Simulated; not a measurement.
# InBiS3: a trial structure relaxed, part 2 of 2

The task: take a trial cell of InBiS3 to zero force and stress.

DFT PBE, scalar-relativistic, plane waves, PAW.

## 4. Final relaxation

The end of the coarse run is made exact in the group found at a tolerance of 0.06 Å and reduced to its primitive cell.

input.yaml

```yaml
crystal:
  lattice:
    - [3.527849442, 0.0, 0.0]
    - [-1.763924721, 3.0552072375, 0.0]
    - [0.0, 0.0, 13.1042347825]
  atoms:
    - { symbol: In, position: [0.0, 0.0, 0.6940516649] }
    - { symbol: Bi, position: [0.3333333333, 0.6666666667, 0.9290958402] }
    - { symbol: S, position: [0.0, 0.0, 0.318621297] }
    - { symbol: S, position: [0.0, 0.0, 0.4650620205] }
    - { symbol: S, position: [0.0, 0.0, 0.0644612574] }
basis:
  ecutwfc: 420
kpoints:
  mp_grid: { grid: [12, 12, 4] }
hamiltonian:
  xc: pbe
scf:
  occupations: { method: gaussian, width: 0.1 }
output:
  forces: true
  stress: true
  eigenvalues: true
  write_density: true
  write_potential: true
  elf: true
  volumetric_format: npy
relax:
  adjacent_minimum: "off"
  f_tol: 0.01
  max_steps: 80
  cell: { stress_tol: 0.05 }
```

Launch:

```console
$ dft run input.yaml --threads 1 --pin off --max-ram 2560MiB --backend cpu --events-out ev --progress --plain --runs-dir out
```

The log of the run:

```text
Warning: RAYON_NUM_THREADS=1 ignored (pool sized by the plan → 1); use --threads N
Engine: dft, aarch64-unknown-linux-gnu
Pseudopotentials: kind: paw
Pseudopotential: In, paw, valence charge 13, recommended cutoff 420 eV (normal), In.paw
Pseudopotential: Bi, paw, valence charge 15, recommended cutoff 420 eV (normal), Bi.paw
Pseudopotential: S, paw, valence charge 6, recommended cutoff 420 eV (normal), S.paw
Functional definition: PBE
  parameter kappa = 0.804
  parameter beta = 0.06672455060314922
  exchange = pbe_x(kappa = kappa, mu = beta*pi^2/3)
  correlation = pbe_c(beta = beta)
Crystal: 5 atoms, lattice volume = 141.242 Å³
Basis set: ecut = 420 eV, 2737 PW (Γ), exchange–correlation on 48×48×180 points (8 copies of the dense FFT grid, shifted against one another)
Bands: 28, of which v1, the nominal top of the filled ones, is band 23 counted from 1 (22 counted from 0)
Symmetry: 6 space group operations
Space group: P3m1 (ITA 156), of the structure as read, at distance tolerance 5.2e-5 Å
k-points: 69 of 576 (time reversal used)
Non-local potential: In, projectors of the file, l = 0: 2, l = 1: 2, l = 2: 2, l = 3: 2
Non-local potential: Bi, projectors of the file, l = 0: 2, l = 1: 2, l = 2: 2, l = 3: 2
Non-local potential: S, projectors of the file, l = 0: 2, l = 1: 2, l = 2: 2
PAW form: soft (Blöchl's): semilocal exchange-correlation on the pseudo side does not see the compensation charge
PAW one-centre angular grid: In, 590 points (default); XC on 64 Gauss nodes
PAW one-centre angular grid: Bi, 590 points (default); XC on 64 Gauss nodes
PAW one-centre angular grid: S, 110 points (default); XC on 64 Gauss nodes
Initial density: superposition of atomic densities (neutral atoms: chi_scale 0, normalization atom), corrected by the library's trained network
Initial wavefunctions: pseudopotential atomic-orbital guess
Functional: x = pbe(κ = 0.804, μ = 0.2195149727645171), c = pbe(β = 0.06672455060314922)
SCF iter   1: F=—  HF=-20699.444208 eV  |F-HF|=—  |Δ(HF+E_count)|=         —  Δρ=5.33e-3  dr2=4.83e-1  ethr=1.77e-3  ⟨swp⟩=7.1  Hψ=9510  notcnv=0
preconditioner: auto → LDOS  [metal: Δε(μ)=0.023 eV  Ē_g=10.340 eV  σ=0.100 eV  W_gap=0.13  n_scr=26 (ndim 8)  ℏωp=18.7 eV  f_vac=0.033  D(μ)=4.65/eV (n_scr^D=40)  β→1.0]
SCF iter   2: F=—  HF=-20699.418400 eV  |F-HF|=—  |Δ(HF+E_count)|=   2.58e-2  Δρ=2.86e-3  dr2=4.49e-2  ethr=1.05e-3  ⟨swp⟩=1.9  Hψ=2693  notcnv=0  defer=30
SCF iter   3: F=—  HF=-20699.415880 eV  |F-HF|=—  |Δ(HF+E_count)|=   2.52e-3  Δρ=2.04e-3  dr2=2.18e-2  ethr=9.77e-5  ⟨swp⟩=2.0  Hψ=2598  notcnv=0  defer=30
SCF iter   4: F=—  HF=-20699.412470 eV  |F-HF|=—  |Δ(HF+E_count)|=   3.41e-3  Δρ=5.04e-4  dr2=2.35e-3  ethr=4.73e-5  ⟨swp⟩=2.0  Hψ=2556  notcnv=0  defer=30
SCF iter   5: F=—  HF=-20699.412242 eV  |F-HF|=—  |Δ(HF+E_count)|=   2.28e-4  Δρ=1.73e-4  dr2=2.25e-4  ethr=5.10e-6  ⟨swp⟩=1.3  Hψ=1953  notcnv=0  defer=30
SCF iter   6: F=—  HF=-20699.412228 eV  |F-HF|=—  |Δ(HF+E_count)|=   1.47e-5  Δρ=7.87e-5  dr2=3.30e-5  ethr=4.89e-7  ⟨swp⟩=2.2  Hψ=2456  notcnv=0  defer=30
SCF iter   7: F=—  HF=-20699.412224 eV  |F-HF|=—  |Δ(HF+E_count)|=   3.80e-6  Δρ=3.49e-5  dr2=7.94e-6  ethr=7.16e-8  ⟨swp⟩=2.8  Hψ=3473  notcnv=0  defer=30
SCF iter   8: F=—  HF=-20699.412223 eV  |F-HF|=—  |Δ(HF+E_count)|=   5.21e-7  Δρ=1.50e-5  dr2=6.44e-7  ethr=1.73e-8  ⟨swp⟩=2.9  Hψ=3177  notcnv=0  defer=30
SCF iter   9: F=-20699.412223 eV  HF=-20699.412223 eV  |F-HF|=2.27e-8  |Δ(HF+E_count)|=   9.72e-8  Δρ=5.20e-6  dr2=6.55e-8  ethr=2.17e-10  ⟨swp⟩=13.0  Hψ=16199  notcnv=0
SCF 1 converged in 9 iterations: F = -20699.412223 eV  dr2 = 6.55e-8
relax step   1: F+E_penalty+E_count = -20699.41222330 eV  Δ(F+E_penalty+E_count) = +0.000e0 eV  max|allowed force component| = 6.936e-2 eV/Å  Δτ_max = 0.0000 Å  P = -0.118 GPa  Ω = 141.242 Å³  (9 SCF iters, dr2 threshold 1.00e-7 eV, accepted)
Crystal: 5 atoms, lattice volume = 141.050 Å³
Basis set: ecut = 420 eV, 2739 PW (Γ), exchange–correlation on 48×48×180 points (8 copies of the dense FFT grid, shifted against one another)
Initial density: handed on by an earlier stage of this run
Initial wavefunctions: those handed on with the density
iter 1 solved again at ethr=1.63e-4 eV; its pass at ethr=3.10e-3 eV (dr2=7.51e-2 eV) is discarded
SCF iter   1: F=—  HF=-20699.420054 eV  |F-HF|=—  |Δ(HF+E_count)|=         —  Δρ=2.99e-3  dr2=7.59e-2  ethr=1.63e-4  ⟨swp⟩=1.0  Hψ=10996  notcnv=0
preconditioner: auto → LDOS  [metal: Δε(μ)=0.011 eV  Ē_g=10.320 eV  σ=0.100 eV  W_gap=0.06  n_scr=26 (ndim 8)  ℏωp=18.8 eV  f_vac=0.038  D(μ)=4.63/eV (n_scr^D=40)  β→1.0]
SCF iter   2: F=—  HF=-20699.417060 eV  |F-HF|=—  |Δ(HF+E_count)|=   2.99e-3  Δρ=1.39e-3  dr2=4.11e-3  ethr=1.63e-4  ⟨swp⟩=1.4  Hψ=2204  notcnv=0
SCF iter   3: F=—  HF=-20699.416746 eV  |F-HF|=—  |Δ(HF+E_count)|=   3.14e-4  Δρ=1.03e-3  dr2=3.61e-3  ethr=8.92e-6  ⟨swp⟩=2.0  Hψ=3496  notcnv=0
SCF iter   4: F=—  HF=-20699.415954 eV  |F-HF|=—  |Δ(HF+E_count)|=   7.92e-4  Δρ=1.20e-4  dr2=7.30e-5  ethr=7.86e-6  ⟨swp⟩=2.1  Hψ=2922  notcnv=0
SCF iter   5: F=—  HF=-20699.415929 eV  |F-HF|=—  |Δ(HF+E_count)|=   2.53e-5  Δρ=5.07e-5  dr2=1.07e-5  ethr=1.59e-7  ⟨swp⟩=2.2  Hψ=2398  notcnv=0
SCF iter   6: F=—  HF=-20699.415927 eV  |F-HF|=—  |Δ(HF+E_count)|=   1.47e-6  Δρ=2.00e-5  dr2=2.35e-6  ethr=2.32e-8  ⟨swp⟩=2.6  Hψ=3443  notcnv=0
SCF iter   7: F=—  HF=-20699.415927 eV  |F-HF|=—  |Δ(HF+E_count)|=   2.19e-7  Δρ=8.99e-6  dr2=4.70e-7  ethr=5.11e-9  ⟨swp⟩=2.2  Hψ=2510  notcnv=0
SCF iter   8: F=-20699.415927 eV  HF=-20699.415927 eV  |F-HF|=5.64e-8  |Δ(HF+E_count)|=   5.45e-8  Δρ=3.42e-6  dr2=7.09e-8  ethr=6.54e-10  ⟨swp⟩=10.8  Hψ=15331  notcnv=0
SCF 2 converged in 8 iterations: F = -20699.415927 eV  dr2 = 7.09e-8
relax step   2: F+E_penalty+E_count = -20699.41592691 eV  Δ(F+E_penalty+E_count) = -3.704e-3 eV  max|allowed force component| = 6.837e-2 eV/Å  Δτ_max = 0.0497 Å  P = +0.057 GPa  Ω = 141.050 Å³  energy of the carried Pulay correction = +2.315e-5 eV  (8 SCF iters, dr2 threshold 3.01e-7 eV, accepted)
Crystal: 5 atoms, lattice volume = 141.806 Å³
iter 1 solved again at ethr=5.55e-5 eV; its pass at ethr=3.10e-3 eV (dr2=2.55e-2 eV) is discarded
SCF iter   1: F=—  HF=-20699.419232 eV  |F-HF|=—  |Δ(HF+E_count)|=         —  Δρ=1.30e-3  dr2=2.58e-2  ethr=5.55e-5  ⟨swp⟩=2.1  Hψ=10571  notcnv=0
preconditioner: auto → LDOS  [metal: Δε(μ)=0.003 eV  Ē_g=10.324 eV  σ=0.100 eV  W_gap=0.02  n_scr=26 (ndim 8)  ℏωp=18.7 eV  f_vac=0.042  D(μ)=4.67/eV (n_scr^D=40)  β→1.0]
SCF iter   2: F=—  HF=-20699.418143 eV  |F-HF|=—  |Δ(HF+E_count)|=   1.09e-3  Δρ=1.04e-3  dr2=2.53e-3  ethr=5.55e-5  ⟨swp⟩=2.0  Hψ=2657  notcnv=0
SCF iter   3: F=—  HF=-20699.417535 eV  |F-HF|=—  |Δ(HF+E_count)|=   6.08e-4  Δρ=2.46e-4  dr2=6.89e-4  ethr=5.50e-6  ⟨swp⟩=2.0  Hψ=3067  notcnv=0
SCF iter   4: F=—  HF=-20699.417481 eV  |F-HF|=—  |Δ(HF+E_count)|=   5.40e-5  Δρ=9.49e-5  dr2=1.55e-4  ethr=1.50e-6  ⟨swp⟩=1.0  Hψ=1935  notcnv=0
SCF iter   5: F=—  HF=-20699.417454 eV  |F-HF|=—  |Δ(HF+E_count)|=   2.67e-5  Δρ=3.15e-5  dr2=8.41e-6  ethr=3.37e-7  ⟨swp⟩=1.1  Hψ=1940  notcnv=0
SCF iter   6: F=—  HF=-20699.417454 eV  |F-HF|=—  |Δ(HF+E_count)|=   6.36e-7  Δρ=1.15e-5  dr2=6.51e-7  ethr=1.83e-8  ⟨swp⟩=2.0  Hψ=2533  notcnv=0
SCF iter   7: F=-20699.417454 eV  HF=-20699.417454 eV  |F-HF|=1.26e-7  |Δ(HF+E_count)|=   4.91e-8  Δρ=4.94e-6  dr2=1.58e-7  ethr=6.35e-10  ⟨swp⟩=11.4  Hψ=15473  notcnv=0
SCF 3 converged in 7 iterations: F = -20699.417454 eV  dr2 = 1.58e-7
relax step   3: F+E_penalty+E_count = -20699.41745358 eV  Δ(F+E_penalty+E_count) = -1.527e-3 eV  max|allowed force component| = 4.164e-2 eV/Å  Δτ_max = 0.0281 Å  P = +0.084 GPa  Ω = 141.806 Å³  energy of the carried Pulay correction = -6.812e-5 eV  (7 SCF iters, dr2 threshold 2.92e-7 eV, accepted)
[... 12 lines left out ...]
relax step   4: F+E_penalty+E_count = -20699.41805516 eV  Δ(F+E_penalty+E_count) = -6.016e-4 eV  max|allowed force component| = 4.536e-2 eV/Å  Δτ_max = 0.0186 Å  P = -0.012 GPa  Ω = 142.897 Å³  energy of the carried Pulay correction = -1.989e-4 eV  (7 SCF iters, dr2 threshold 1.08e-7 eV, accepted)
[... 12 lines left out ...]
relax step   5: F+E_penalty+E_count = -20699.41819475 eV  Δ(F+E_penalty+E_count) = -1.396e-4 eV  max|allowed force component| = 9.721e-3 eV/Å  Δτ_max = 0.0109 Å  P = +0.006 GPa  Ω = 143.395 Å³  energy of the carried Pulay correction = -2.583e-4 eV  (7 SCF iters, dr2 threshold 1.29e-7 eV, accepted)
[... 12 lines left out ...]
relax step   6: F+E_penalty+E_count = -20699.41822240 eV  Δ(F+E_penalty+E_count) = -2.766e-5 eV  max|allowed force component| = 1.119e-3 eV/Å  Δτ_max = 0.0053 Å  P = -0.003 GPa  Ω = 143.476 Å³  energy of the carried Pulay correction = -2.680e-4 eV  (8 SCF iters, dr2 threshold 6.49e-9 eV, accepted)
Initial wavefunctions: pseudopotential atomic-orbital guess (no wavefunctions were taken with the density)
iter 1 solved again at ethr=3.38e-7 eV; its pass at ethr=3.10e-3 eV (dr2=1.55e-4 eV) is discarded
SCF iter   1: F=—  HF=-20699.418241 eV  |F-HF|=—  |Δ(HF+E_count)|=         —  Δρ=8.89e-5  dr2=3.73e-7  ethr=3.38e-7  ⟨swp⟩=3.3  Hψ=14872  notcnv=0
preconditioner: auto → LDOS  [metal: Δε(μ)=0.000 eV  Ē_g=10.322 eV  σ=0.100 eV  W_gap=0.00  n_scr=26 (ndim 8)  ℏωp=18.6 eV  f_vac=0.046  D(μ)=4.79/eV (n_scr^D=40)  β→1.0]
SCF iter   2: F=—  HF=-20699.418511 eV  |F-HF|=—  |Δ(HF+E_count)|=   2.71e-4  Δρ=6.79e-6  dr2=4.27e-8  ethr=8.10e-10  ⟨swp⟩=2.7  Hψ=3981  notcnv=0
SCF iter   3: F=—  HF=-20699.418511 eV  |F-HF|=—  |Δ(HF+E_count)|=   2.90e-8  Δρ=3.13e-6  dr2=1.40e-8  ethr=9.28e-11  ⟨swp⟩=2.0  Hψ=3493  notcnv=0
SCF iter   4: F=—  HF=-20699.418511 eV  |F-HF|=—  |Δ(HF+E_count)|=   2.16e-8  Δρ=7.81e-7  dr2=1.12e-9  ethr=3.05e-11  ⟨swp⟩=2.4  Hψ=3241  notcnv=0
SCF iter   5: F=—  HF=-20699.418511 eV  |F-HF|=—  |Δ(HF+E_count)|=  7.17e-10  Δρ=2.28e-7  dr2=1.73e-10  ethr=2.43e-12  ⟨swp⟩=2.0  Hψ=3257  notcnv=0
SCF iter   6: F=-20699.418511 eV  HF=-20699.418511 eV  |F-HF|=1.82e-11  |Δ(HF+E_count)|=    0.00e0  Δρ=6.75e-8  dr2=2.77e-11  ethr=1.00e-12  ⟨swp⟩=7.0  Hψ=10055  notcnv=0
SCF 7 converged in 6 iterations: F = -20699.418511 eV  dr2 = 2.77e-11
relax step   7: F+E_penalty+E_count = -20699.41851114 eV  Δ(F+E_penalty+E_count) = -2.887e-4 eV  max|allowed force component| = 1.208e-3 eV/Å  Δτ_max = 0.0000 Å  P = -0.003 GPa  Ω = 143.476 Å³  stress off target by 6.61e-3 GPa  SCF on the basis re-selected at this cell (its energy is not comparable with the rows above)  (6 SCF iters)
basis re-selected at this cell: Δ(F+E_penalty+E_count) = -2.887e-4 eV, ΔP = -0.000 GPa vs the last step (what re-selecting the basis moved, of the pressure what is left beyond the Pulay correction that the steps carried, after the strain that the cell walked since its last selection, with what the two solves' SCF thresholds leave and, on support functions, any second-order correction that the steps lacked; it is no measure of the basis error at this ecutwfc). This SCF's stress stands 6.61e-3 GPa from its target on what of the cell is left free (relax.cell.stress_tol is 5.00e-2 GPa) and its largest allowed force component is 1.21e-3 eV/Å (relax.f_tol is 1.00e-2 eV/Å): within both
SCF converged after 6 iterations
Free energy (F): -20699.418511 eV
Harris-Foulkes:  -20699.418511 eV  (|F-HF|=1.82e-11)
Internal energy: -20699.394575 eV  (E = F + TS)
E sigma→0 (E₀):  -20699.406543 eV
Entropy (-TS):   -0.023936 eV (-4.787 meV/atom)
Fermi energy:    6.025543 eV
--- Per-component energies (eV) ---
  E_band       = -256.322666
  E_kinetic    = 855.953821
  E_local      = -4917.244020  (includes V_loc(G=0)·N_el)
  E_nonlocal   = 1014.345758
  E_hartree    = 1945.151284
  E_xc         = -654.164941
  E_vxc        = -500.345177  (∫ρ·V_xc dr)
  E_paw        = -16615.757573  (= ΣΔE_a)
  E_vpaw       = -599.335435  (= ΣTr[D̂ρ^β])
  E_aug_tail   = -0.000400  (compensation charges beyond the density's cutoff)
  E_ewald      = -2327.678503
  E_smearing   = -0.023936  (= −TS)
  E_closure    = 0.000000  (closes the sum)
  Σ components = -20699.418511   (vs F -20699.418511, Δ=0.00e0)
--- Forces (eV/Å), atoms counted from 1 ---
  atom   1  In     0.00000000     0.00000000    -0.00102021
  atom   2  Bi     0.00000000     0.00000000     0.00054882
  atom   3  S     -0.00000000    -0.00000000     0.00120589
  atom   4  S      0.00000000     0.00000000    -0.00086937
  atom   5  S      0.00000000    -0.00000000     0.00012634
  max |Σ_I F_I| component: 8.52e-6 eV/Å
--- Stress (GPa, compression-positive) ---
       -0.006608      -0.000000       0.000000
       -0.000000      -0.006608      -0.000000
        0.000000      -0.000000       0.002913
  P = ⅓ Tr σ = -0.0034 GPa (-0.034 kbar)
--- Band table (eV; the first three rows and the last of 69) ---
  k-point 0: bands = ["-17.2666", "-17.2666", "-17.2524", "-17.1660", "-17.1660", "-10.0157", "-8.8691", "-8.6633", "-8.5717", "-8.5717", "-8.5130", "-8.5130", "-4.9095", "-4.5003", "-0.9646", "0.9083", "2.8909", "3.8520", "3.8520", "5.1167", "5.1167", "6.2982", "7.2432", "7.2432", "8.5916", "10.0322", "10.0322", "10.5049"]
  k-point 1: bands = ["-17.2666", "-17.2666", "-17.2524", "-17.1660", "-17.1660", "-10.0157", "-8.8700", "-8.6624", "-8.5717", "-8.5717", "-8.5130", "-8.5130", "-4.8996", "-4.5146", "-0.9216", "0.7946", "3.0428", "3.8520", "3.8520", "5.1167", "5.1167", "6.0979", "7.2433", "7.2433", "8.7800", "10.0319", "10.0319", "10.5208"]
  k-point 2: bands = ["-17.2666", "-17.2666", "-17.2524", "-17.1660", "-17.1660", "-10.0156", "-8.8709", "-8.6615", "-8.5717", "-8.5717", "-8.5130", "-8.5130", "-4.8890", "-4.5297", "-0.8750", "0.6859", "3.1950", "3.8520", "3.8520", "5.1167", "5.1167", "5.9062", "7.2434", "7.2434", "8.9541", "10.0316", "10.0316", "10.5414"]
  k-point 68: bands = ["-17.2442", "-17.2155", "-17.1980", "-17.1930", "-17.1623", "-9.3861", "-8.5895", "-8.5847", "-8.5498", "-8.4931", "-8.4912", "-6.1361", "-4.4363", "-3.9862", "1.1799", "1.1930", "1.5893", "1.5922", "1.9986", "2.5308", "3.5293", "4.9091", "4.9250", "5.0868", "6.1777", "6.6905", "7.0448", "9.2345"]
--- Relaxed structure (6 steps of the walk, 6 accepted, 1 SCFs on fresh bases) ---
  F+E_penalty+E_count = -20699.41851114 eV   max|allowed force component| = 1.208e-3 eV/Å   (the final SCF, on the basis selected at the relaxed cell)
  cell:  # Å, volume = 143.4762 Å³
    - [3.5150312033549267, -1.3916342997719544e-32, 8.869188115891368e-18]
    - [-1.7575156016774633, 3.044106317200352, -4.434594057945688e-18]
    - [3.2944694866254264e-17, 4.6530551736423335e-32, 13.408832153721539]
  atoms:
    - { symbol: In, position: [2.53594715940165e-18, -1.6283271027921797e-17, 0.6993771476084261] }
    - { symbol: Bi, position: [0.33333333333333326, 0.6666666666666666, 0.9242189171510709] }
    - { symbol: S, position: [2.5723906903329206e-18, -1.6283271027921803e-17, 0.3240233110324677] }
    - { symbol: S, position: [7.94535769527921e-19, -1.62832710279218e-17, 0.46673054363391475] }
    - { symbol: S, position: [-3.580526551458831e-18, -1.6283271027921782e-17, 0.05694216057412077] }
```

Run time: 3.6 min. Hardware: 1 thread of Arm Neoverse V2, shared host; peak memory 0.52 GiB.

Step by step:

| step | E - E(step 1) (eV/cell) | largest force component (eV/Å) | pressure (GPa) | volume (Å³) |
| --- | --- | --- | --- | --- |
| 1 | 0.0000 | 0.0694 | -0.12 | 141.24 |
| 2 | -0.0037 | 0.0684 | 0.06 | 141.05 |
| 3 | -0.0052 | 0.0416 | 0.08 | 141.81 |
| 4 | -0.0058 | 0.0454 | -0.01 | 142.90 |
| 5 | -0.0060 | 0.0097 | 0.01 | 143.39 |
| 6 | -0.0060 | 0.0011 | 0.00 | 143.48 |
| 7 | -0.0063 | 0.0012 | 0.00 | 143.48 |

Step 1 is the start. Step 7 repeats the geometry before it on a plane-wave basis chosen anew for that cell, so its energy need not be comparable with the rows above.

|  | before | after | change |
| --- | --- | --- | --- |
| a (Å) | 3.528 | 3.515 | -0.4 % |
| b (Å) | 3.528 | 3.515 | -0.4 % |
| c (Å) | 13.104 | 13.409 | +2.3 % |
| volume (Å³/atom) | 28.25 | 28.70 | +1.6 % |
| shortest distance (Å) | 1.919 | 1.914 | -0.3 % |
| space group (0.01 Å) | P3m1 | P3m1 | same |

Forces and stress were held to the start's 6 operations: a distortion of lower symmetry was not tested.

Density in a lattice plane of the grid's cell (edges 3.52 and 13.41 Å, at 1.000 of the third edge), which holds In and S.

Ten even steps from ' ' (0.01 e/Å³) to '@' (12.43 e/Å³):
```
            
            
            
            
..          
@@::      ::
::          
            
            
            
            
..          
            
            
            
            
            
            
            
            
```
Columns run along the first of these edges and rows up along the second, over one cell in 6 and 20 even steps from the bottom left corner. Atoms in the plane (fractional): In at (0.00, 0.70), S at (0.00, 0.32), S at (0.00, 0.47), S at (1.00, 0.06).

ELF in the same plane.

Ten even steps from ' ' (0.00) to '@' (0.90):
```
::::--==--::
..::======::
..::--==--::
::::......::
::----::----
  ..::--::..
::----::----
......  ....
##**::  ::**
++@@%%  %%@@
  %%##  ##%%
@@##--  --##
::%%**  **%%
--@@%%  %%@@
@@%%==  ==%%
            
%%##::  ::##
@@@@##  ##@@
  %%##  ##%%
%%%%==::==%%
```
Columns run along the first of these edges and rows up along the second, over one cell in 6 and 20 even steps from the bottom left corner. Atoms in the plane (fractional): In at (0.00, 0.70), S at (0.00, 0.32), S at (0.00, 0.47), S at (1.00, 0.06).

Both are smooth fields of the valence electrons: close to the nuclei they are not physical.

Outside the cores ELF peaks at 0.92 beside S, off the lines to its neighbours, 0.9 Å from S; 0.81 on the S–S line, 0.9 Å from S.

## 5. Changed: occupations.method methfessel_paxton, occupations.width 0.001

input.yaml

```yaml
crystal:
  lattice:
    - [3.5150312034, 0.0, 0.0]
    - [-1.7575156017, 3.0441063172, 0.0]
    - [0.0, 0.0, 13.4088321537]
  atoms:
    - { symbol: In, position: [0.0, 0.0, 0.6993771476] }
    - { symbol: Bi, position: [0.3333333333, 0.6666666667, 0.9242189172] }
    - { symbol: S, position: [0.0, 0.0, 0.324023311] }
    - { symbol: S, position: [0.0, 0.0, 0.4667305436] }
    - { symbol: S, position: [0.0, 0.0, 0.0569421606] }
basis:
  ecutwfc: 420
kpoints:
  mp_grid: { grid: [12, 12, 4] }
hamiltonian:
  xc: pbe
scf:
  occupations: { method: methfessel_paxton, width: 0.001 }
output:
  forces: true
  eigenvalues: true
  stress: true
```

Launch:

```console
$ dft run input.yaml --threads 1 --pin off --max-ram 2560MiB --backend cpu --events-out ev --progress --plain --runs-dir out
```

The log of the run (excerpt; [...] marks lines left out):

```text
Warning: RAYON_NUM_THREADS=1 ignored (pool sized by the plan → 1); use --threads N
[...]
[... 5 set-up lines as earlier in the session ...]
[...]
Crystal: 5 atoms, lattice volume = 143.476 Å³
Basis set: ecut = 420 eV, 2787 PW (Γ), exchange–correlation on 48×48×180 points (8 copies of the dense FFT grid, shifted against one another)
Bands: 28, of which v1, the nominal top of the filled ones, is band 23 counted from 1 (22 counted from 0)
[... 2 set-up lines as earlier in the session ...]
k-points: 69 of 576 (time reversal used)
[...]
SCF converged after 39 iterations
Stability not checked: this state was not tested for a lower state beside it, because cold or Methfessel-Paxton smearing, or corrected tetrahedra, fill the levels in a way that the test cannot read (fill_not_monotonic; see scf.lower_state_search)
Free energy (F): -20699.404385 eV
[...]
E sigma→0 (E₀):  -20699.404384 eV
Entropy (-TS):   -0.000004 eV (-0.001 meV/atom)
Fermi energy:    6.003484 eV
[...]
--- Forces (eV/Å), atoms counted from 1 ---
  atom   1  In     0.00000000     0.00000000     0.01279643
  atom   2  Bi     0.00000000     0.00000000    -0.01684528
  atom   3  S      0.00000000    -0.00000000    -0.00197400
  atom   4  S     -0.00000000    -0.00000000    -0.00972978
  atom   5  S      0.00000000     0.00000000     0.01570459
[...]
--- Stress (GPa, compression-positive) ---
       -0.092430       0.000000       0.000000
        0.000000      -0.092430       0.000000
        0.000000      -0.000000       0.023419
  P = ⅓ Tr σ = -0.0538 GPa (-0.538 kbar)
--- Band table (eV; the first three rows and the last of 69) ---
[... band rows left out ...]
[...]
```

Run time: 64 s. Hardware: 1 thread of Arm Neoverse V2, shared host; peak memory 0.49 GiB.

```
    run     ending        energy change  pressure (GPa)  gap (eV)  force (eV/Å)  cycles     time
 step 4  converged                    0             0.0      0.00          0.00       -  3.6 min
variant  converged  +0.4 meV/atom (σ→0)            -0.1      0.00          0.02      39     64 s
```

Changing the smearing hardly moves the energy: +0.4 meV/atom.

## 6. Outcome

The summary covers parts 1 to 2. Changes of volume or cell count from the first structure of part 1.

```
                              quantity                                                                        value
symmetry at the end (tolerance 0.05 Å)                                                   space group P3m1 (No. 156)
                     conventional cell  a = 3.515 Å, b = 3.515 Å, c = 13.409 Å, α = 90.00°, β = 90.00°, γ = 120.00°
                                volume                                                                28.70 Å³/atom
              energy over the elements                                                                +0.23 eV/atom
                       gap on the mesh                                                                 none (metal)
```

**Reading.** The space group P3m1 (No. 156) is kept, and the volume per atom shrinks by 7.7 % from the first guess. The formation energy is positive, so the separate elements lie lower. No finished test with a distortion of lower symmetry is shown, so the end may be a saddle point. Spin-orbit coupling is left out for Bi. Where forces pass 15 eV/Å atoms stand far too close, the PAW spheres overlap strongly and those numbers are rough.
